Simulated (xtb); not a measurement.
# CH7FP2Si (SMILES C[Si](F)(P)P): GFN2-xTB

Aim: the vertical ionisation energy of CH7FP2Si at GFN2-xTB, from 2 runs. 

Program for the calculation: xtb 6.7.1.

19 further runs of the same task are left out: 19 set aside as unsound or not needed.

### Step 1. The molecule

CH7FP2Si has 12 atoms, charge 0, and is taken as a singlet. SMILES: `C[Si](F)(P)P`. The shape is that of a GFN2-xTB optimisation. This is one conformer, not always the lowest.

Bond lengths: C1–Si2 1.901 Å, Si2–F3 1.632 Å, Si2–P4 2.271 Å, Si2–P5 2.256 Å, C1–H6 1.086 Å, C1–H7 1.086 Å, C1–H8 1.085 Å, P4–H9 1.386 Å, P4–H10 1.387 Å, P5–H11 1.384 Å, P5–H12 1.386 Å. Some angles: C1–Si2–F3 105.1°, C1–Si2–P4 109.6°, C1–Si2–P5 110.7°, F3–Si2–P4 109.0°, F3–Si2–P5 103.7°, P4–Si2–P5 117.7°, Si2–C1–H6 110.5°, Si2–C1–H7 110.8°, Si2–C1–H8 111.3°, Si2–P4–H9 93.2°.

### Step 2. Energy and gradient at GFN2-xTB

Input file geom.xyz:

```xyz
12

C     -0.87429    -0.82351     1.32382
Si     0.34589    -0.05698     0.08348
F      1.79376    -0.09326     0.83510
P     -0.22770     2.10402    -0.31481
P      0.63244    -1.41288    -1.69661
H     -0.64360    -1.87184     1.48562
H     -0.82061    -0.31574     2.28209
H     -1.89650    -0.75480     0.96576
H      0.41760     2.56503     0.82127
H      0.87928     2.35234    -1.11242
H     -0.67739    -1.28046    -2.12363
H      1.07112    -0.41191    -2.54967
```

On the command line:

```console
$ xtb --grad --gfn2 --json -c 0 -- geom.xyz > xtb.out
```

Log, cut to the lines that bear on the results:

```text
* xtb version 6.7.1
[...]
          :  # basis functions                  45          :
[...]
          :  # electrons                        32          :
[...]
          :  Hamiltonian                  GFN2-xTB          :
[...]
          :  net charge                          0          :
          :  unpaired electrons                  0          :
[...]
   *** convergence criteria satisfied after 14 iterations ***
[...]
         ::                     SUMMARY                     ::
         :::::::::::::::::::::::::::::::::::::::::::::::::::::
         :: total energy             -17.247490051991 Eh    ::
         :: gradient norm              0.000566562081 Eh/a0 ::
         :: HOMO-LUMO gap              4.150870277041 eV    ::
         ::.................................................::
         :: SCC energy               -17.372950419277 Eh    ::
         :: -> isotropic ES            0.029188850600 Eh    ::
         :: -> anisotropic ES          0.001498494910 Eh    ::
         :: -> anisotropic XC          0.004442480292 Eh    ::
         :: -> dispersion             -0.008946252653 Eh    ::
         :: repulsion energy           0.125460367286 Eh    ::
         :: add. restraining           0.000000000000 Eh    ::
         :: total charge               0.000000000000 e     ::
         :::::::::::::::::::::::::::::::::::::::::::::::::::::
[...]
        16        2.0000           -0.3835449             -10.4368 (HOMO)
        17                         -0.2310032              -6.2859 (LUMO)
[...]
     #   Z          covCN         q      C6AA      α(0)
     1   6 C        3.650    -0.200    24.813     7.156
     2  14 Si       3.430     0.554   102.952    19.845
     3   9 F        0.705    -0.268    11.968     4.085
     4  15 P        2.879    -0.193   169.197    23.374
     5  15 P        2.881    -0.187   168.942    23.356
     6   1 H        0.925     0.049     2.337     2.391
     7   1 H        0.925     0.049     2.337     2.390
     8   1 H        0.925     0.043     2.411     2.428
     9   1 H        0.977     0.045     2.379     2.410
    10   1 H        0.977     0.037     2.477     2.460
    11   1 H        0.977     0.032     2.549     2.495
    12   1 H        0.977     0.038     2.463     2.452
[...]
     #   Z sym  total        # sym  WBO       # sym  WBO       # sym  WBO
 ---------------------------------------------------------------------------
     1   6 C    3.987 --     8 H    0.988     6 H    0.985     7 H    0.984
                             2 Si   0.876
     2  14 Si   3.862 --     3 F    1.095     5 P    0.913     4 P    0.896
                             1 C    0.876
     3   9 F    1.200 --     2 Si   1.095
     4  15 P    3.043 --     9 H    0.975    10 H    0.973     2 Si   0.896
     5  15 P    3.058 --    11 H    0.978    12 H    0.974     2 Si   0.913
     6   1 H    0.998 --     1 C    0.985
     7   1 H    0.998 --     1 C    0.984
     8   1 H    0.998 --     1 C    0.988
     9   1 H    0.998 --     4 P    0.975
    10   1 H    0.999 --     4 P    0.973
    11   1 H    0.999 --     5 P    0.978
[...]
molecular dipole:
                 x           y           z       tot (Debye)
 q only:       -0.510       0.046      -0.018
   full:       -0.506       0.205      -0.000       1.386
molecular quadrupole (traceless):
[...]
          | TOTAL ENERGY              -17.247490051991 Eh   |
          | GRADIENT NORM               0.000566562081 Eh/α |
          | HOMO-LUMO GAP               4.150870277041 eV   |
           -------------------------------------------------
[...]
```

Standard error:

```text
normal termination of xtb
```

It took 0.044 s on 1 thread of Intel Xeon Platinum 8488C (Sapphire Rapids), shared host.

### Step 3. The doublet cation, same level

Input file detailed.inp:

```
$chrg 1
$spin 1
$end
```

Input file geom.xyz:

```xyz
12

C     -0.874290    -0.823510     1.323820
Si     0.345890    -0.056980     0.083480
F      1.793760    -0.093260     0.835100
P     -0.227700     2.104020    -0.314810
P      0.632440    -1.412880    -1.696610
H     -0.643600    -1.871840     1.485620
H     -0.820610    -0.315740     2.282090
H     -1.896500    -0.754800     0.965760
H      0.417600     2.565030     0.821270
H      0.879280     2.352340    -1.112420
H     -0.677390    -1.280460    -2.123630
H      1.071120    -0.411910    -2.549670
```

On the command line:

```console
$ xtb geom.xyz --grad --gfn2 --json -I detailed.inp > geom.out
```

Log, cut to the lines that bear on the results:

```text
* xtb version 6.7.1
[...]
          :  # basis functions                  45          :
[...]
          :  # electrons                        31          :
[...]
          :  Hamiltonian                  GFN2-xTB          :
[...]
          :  net charge                          1          :
          :  unpaired electrons                  1          :
[...]
   *** convergence criteria satisfied after 15 iterations ***
[...]
         ::                     SUMMARY                     ::
         :::::::::::::::::::::::::::::::::::::::::::::::::::::
         :: total energy             -16.773932543267 Eh    ::
         :: gradient norm              0.039384885939 Eh/a0 ::
         :: HOMO-LUMO gap              4.288061122115 eV    ::
         ::.................................................::
         :: SCC energy               -16.899392910553 Eh    ::
         :: -> isotropic ES            0.111624957571 Eh    ::
         :: -> anisotropic ES         -0.004209842154 Eh    ::
         :: -> anisotropic XC          0.004910298211 Eh    ::
         :: -> dispersion             -0.008118919900 Eh    ::
         :: repulsion energy           0.125460367286 Eh    ::
         :: add. restraining           0.000000000000 Eh    ::
         :: total charge               1.000000000000 e     ::
         :::::::::::::::::::::::::::::::::::::::::::::::::::::
[...]
        16        1.0001           -0.5639362             -15.3455 (HOMO)
        17                         -0.4063528             -11.0574 (LUMO)
[...]
molecular dipole:
                 x           y           z       tot (Debye)
 q only:       -0.258       0.437      -1.174
   full:       -0.160       0.737      -1.324       3.873
molecular quadrupole (traceless):
[...]
          | TOTAL ENERGY              -16.773932543267 Eh   |
          | GRADIENT NORM               0.039384885939 Eh/α |
          | HOMO-LUMO GAP               4.288061122115 eV   |
           -------------------------------------------------
[...]
```

Standard error:

```text
normal termination of xtb
```

It took 0.042 s on 1 thread of Intel Xeon Platinum 8488C (Sapphire Rapids), shared host.

### Step 4. Outcome

At GFN2-xTB:

```
                                          quantity          value
                    singlet CH7FP2Si: total energy   -17.24749 Eh
                   singlet CH7FP2Si: dipole moment         1.39 D
                     singlet CH7FP2Si: HOMO energy      -10.44 eV
                     singlet CH7FP2Si: LUMO energy       -6.29 eV
                   singlet CH7FP2Si: HOMO–LUMO gap        4.15 eV
               singlet CH7FP2Si: dispersion energy  -23.49 kJ/mol
        singlet CH7FP2Si: largest force on an atom     0.014 eV/Å
  singlet CH7FP2Si: mean polarisability (D4 model)     94.8 bohr³
                      doublet cation: total energy   -16.77393 Eh
       doublet cation: HOMO energy (partly filled)      -15.35 eV
                       doublet cation: LUMO energy      -11.06 eV
                 doublet cation: dispersion energy  -21.32 kJ/mol
          doublet cation: largest force on an atom     1.676 eV/Å
    doublet cation: mean polarisability (D4 model)     90.8 bohr³
vertical ionisation energy (to the doublet cation)      12.886 eV
```

In words: Removing an electron at fixed nuclei costs 12.89 eV (1243 kJ/mol). No empirical shift is applied, and without it xTB methods put this difference several eV too high. Mulliken charges (singlet CH7FP2Si) run from -0.27 on F3 to +0.55 on Si2. Mulliken charges (doublet cation) run from -0.23 on C1 to +0.55 on Si2.
